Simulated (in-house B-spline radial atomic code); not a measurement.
# Nb²⁹⁺: ionisation energy by several methods

Aim: the ionisation energy of Nb²⁹⁺ by several methods, each as the difference of two self-consistent energies (Nb²⁹⁺ and the next ion, [Ne] 3s1).

Program: in-house B-spline radial atomic code version 1. Level of theory: non-relativistic, several functionals, spin-polarised, exact exchange averaged over the configuration; spherical all-electron atom at the radial basis limit. These are calculated values, not measurements, unless marked.

### 1 What is computed

```
element       : niobium (Z = 41)
charge        : +29
electrons     : 12
configuration : [Ne] 3s2
nucleus       : point
```

The outer shells:

[Ne] 3s2
```
[Ne] core
3s [↑↓]
```

Where spins are not typed, each open shell is filled with up spins first.

### 2 PBE0

Settings of the run:

```ini
Z = 41
electrons = 12.0
configuration = [Ne] 3s2
hamiltonian = nr
method = pbe0
spin_polarised = True
exact_exchange = averaged over the configuration
```

On the command line:

```sh
> python run_scf.py task.json out
```

The settings of every run stand in task.json; they run in order.

From the run's result record (rounded, not every field):

```text
{
  "status": "converged",
  "scf [iteration, energy, orbital gradient]": [
    [1, -3115.00894568, 4.43],
    [2, -3137.00045359, 0.399],
    [3, -3137.15890439, 0.182],
    [4, -3137.1917758, 0.0824],
    [5, -3137.20023608, 0.00774],
    [6, -3137.20031132, 7.32e-06],
    [7, -3137.20031132, 1.35e-07]
  ],
  "energy [hartree]": {"total": -3137.20031132, "kinetic": 3136.71414904, "nuclear": -6663.71162593, "coulomb": 460.083557797, "exact_exchange": -17.5242598504, "xc": -52.7621323754},
  "orbitals [hartree, bohr; up spins, the down spins are equal]": [
    ["name", "occ", "eps", "<r>", "<r^2>", "<1/r>", "r_max", "density_at_nucleus", "spin_orbit_zeta"],
    ["1s up", 1.0, -732.92888, 0.037178, 0.0018496, 40.502, 0.024597, 21419.0, "-"],
    ["2s up", 1.0, -146.38167, 0.15983, 0.029926, 9.2831, 0.13641, 2239.6, "-"],
    ["2p up", 3.0, -139.32714, 0.13697, 0.022742, 9.2367, 0.10736, "-", 2.2893],
    ["3s up", 1.0, -57.771979, 0.38814, 0.17093, 3.7692, 0.36782, 550.25, "-"]
  ],
  "sum_r [bohr^k]": {"-1": 162.5296, "1": 1.992101, "2": 0.5418603},
  "density_at_nucleus [bohr^-3]": 48417.94,
  "spin_density_at_nucleus [bohr^-3]": 0.0,
  "mass_velocity [hartree]": -224.5879,
  "darwin [hartree]": 166.0507,
  "radius_at_0.001 [bohr]": 0.9643,
  "radius_enclosing_fraction [bohr]": {"0.5": 0.1313, "0.9": 0.364, "0.99": 0.6048},
  "slater [hartree]": {
    "F0(2p up,2p up)": 6.6463,
    "F2(2p up,2p up)": 3.1749,
    "F0(2p up,2p down)": 6.6463,
    "F2(2p up,2p down)": 3.1749,
    "F0(2p up,3s up)": 3.0251,
    "G1(2p up,3s up)": 0.31204,
    "F0(2p up,3s down)": 3.0251,
    "F0(2p down,2p down)": 6.6463,
    "F2(2p down,2p down)": 3.1749,
    "F0(2p down,3s up)": 3.0251,
    "F0(2p down,3s down)": 3.0251,
    "G1(2p down,3s down)": 0.31204,
    "F0(3s up,3s up)": 2.3106,
    "F0(3s up,3s down)": 2.3106,
    "F0(3s down,3s down)": 2.3106
  },
  "ionisation_energy [hartree]": 58.4839329
}
```

Wall time 0.28 s (1 thread, shared host).

The run also solves the next ion with the same method; the record keeps the difference, ionisation_energy. radius_at_0.001 is where the density falls to 0.001 electrons per bohr³.

Radial density 4πr²n(r) and radial functions P(r) = rR(r):

```
r (bohr)      4πr²n  2p down  3s down
 0.00223      2.520   0.0088   0.1690
 0.00312      4.585   0.0169   0.2278
 0.00438      8.149   0.0324   0.3030
 0.00613      13.83   0.0613   0.3928
 0.00859      22.20   0.1145   0.4930
  0.0120      32.80   0.2085   0.5873
  0.0169      43.74   0.3746   0.6471
  0.0237      50.13   0.6431   0.6179
  0.0332      48.28   1.0452   0.4349
  0.0465      41.54   1.5800   0.0483
  0.0651      41.69   2.1625  -0.5033
  0.0913      53.07   2.5874  -1.0013
   0.128      55.91   2.5687  -1.0239
   0.179      34.66   1.9817  -0.2429
   0.251      12.91   1.0757   1.0656
   0.352      8.063   0.3593   1.8521
   0.494      4.055   0.0607   1.4180
   0.692     0.5271   0.0040   0.5133
   0.969    0.01088   0.0001   0.0738
    1.36  1.809e-05   0.0000   0.0030
```

On the record's full grid the radial density has clear maxima near r = 0.028, 0.11 bohr.

X-ray form factor of the spherical density:

```csv
sinθ/λ (1/Å),f (electrons)
0,12.000
0.1,11.960
0.2,11.843
0.3,11.653
0.4,11.398
0.6,10.739
0.8,9.960
1,9.147
1.4,7.644
1.8,6.402
2.5,4.658
4,2.239
6,1.264
```

### 3 r2SCAN0

Changes to the settings of step 2:

```diff
@@ -4,3 +4,3 @@
 hamiltonian = nr
-method = pbe0
+method = r2scan0
 spin_polarised = True
```

Main fields:

```text
{
  "status": "converged",
  "scf [iteration, energy, orbital gradient]": [
    [1, -3137.44551782, 0.119],
    [2, -3137.44881804, 0.00216],
    [3, -3137.44881883, 0.0011],
    [4, -3137.44881903, 0.000563],
    [5, -3137.4488191, 1.16e-05],
    [6, -3137.4488191, 7.61e-07],
    [7, -3137.4488191, 1.28e-08]
  ],
  "energy [hartree]": {"total": -3137.4488191, "kinetic": 3136.94779314, "nuclear": -6663.94128285, "coulomb": 460.088159168, "exact_exchange": -17.5267657699, "xc": -53.0167227826},
  "orbitals [hartree, bohr; up spins, the down spins are equal]": [
    ["name", "occ", "eps", "<r>"],
    ["1s up", 1.0, -734.00679, 0.037181],
    ["2s up", 1.0, -146.77561, 0.15966],
    ["2p up", 3.0, -139.60334, 0.13693],
    ["3s up", 1.0, -57.783905, 0.38868]
  ],
  "sum_r [bohr^k]": {"-1": 162.5352, "1": 1.992607, "2": 0.5423645},
  "ionisation_energy [hartree]": 58.3664607
}
```

Run time: 0.15 s. Hardware: 1 thread, shared host.

Meta-GGA runs start from a PBE run whose iterations are not counted.

### 4 LC-ωPBE

Changes to the settings of step 3:

```diff
@@ -4,3 +4,3 @@
 hamiltonian = nr
-method = r2scan0
+method = lc_wpbe
 spin_polarised = True
```

Main fields:

```text
{
  "status": "converged",
  "scf [iteration, energy, orbital gradient]": [
    [1, -3114.98863718, 4.43],
    [2, -3136.90142286, 0.445],
    [3, -3137.09472206, 0.2],
    [4, -3137.13401122, 0.0895],
    [5, -3137.14382461, 0.00948],
    [6, -3137.14393231, 6.82e-06],
    [7, -3137.14393231, 7.02e-08]
  ],
  "energy [hartree]": {"total": -3137.14393231, "kinetic": 3136.65146503, "nuclear": -6663.61786598, "coulomb": 460.046058575, "exact_exchange": -2.69742290964, "xc": -67.5261670319},
  "orbitals [hartree, bohr; up spins, the down spins are equal]": [
    ["name", "occ", "eps", "<r>"],
    ["1s up", 1.0, -730.48318, 0.03718],
    ["2s up", 1.0, -145.6139, 0.16004],
    ["2p up", 3.0, -138.74356, 0.13701],
    ["3s up", 1.0, -57.796167, 0.38774]
  ],
  "sum_r [bohr^k]": {"-1": 162.5273, "1": 1.99199, "2": 0.5416381},
  "ionisation_energy [hartree]": 58.5241222
}
```

Run time: 0.12 s. Hardware: 1 thread, shared host.

### 5 The ladder

| method | rung | total energy (hartree) | ΔSCF (eV) | −ε highest (eV) | ΔSCF less tabulated (eV) |
| --- | --- | --- | --- | --- | --- |
| PBE0 | global hybrid | -3137.2003 | 1591.43 | 1572.06 (3s up) | -34.47 |
| r2SCAN0 | global hybrid | -3137.4488 | 1588.23 | 1572.38 (3s up) | -37.67 |
| LC-ωPBE | range-separated hybrid | -3137.1439 | 1592.52 | 1572.71 (3s up) | -33.38 |

Against the tabulated ionisation energy, 1625.9 ± 2.3 eV (semi-empirical; NIST Atomic Spectra Database), the best here is LC-ωPBE (-33.38 eV) and the worst r2SCAN0 (-37.67 eV, or 2.3 %). All methods miss on the same side by much the same amount, which points to something that they share. These runs lack relativity altogether, which can outweigh the gaps between the methods, so the nearest may be so by luck. These runs leave out relativity, which matters at this nuclear charge.

Cost against accuracy (CPU time on one thread of a shared host; * marks runs that also wrote radial tables):

| method | CPU time | miss (eV) |
| --- | --- | --- |
| LC-ωPBE | 0.12 s | -33.38 |
| r2SCAN0 | 0.15 s | -37.67 |
| PBE0* | 0.28 s | -34.47 |
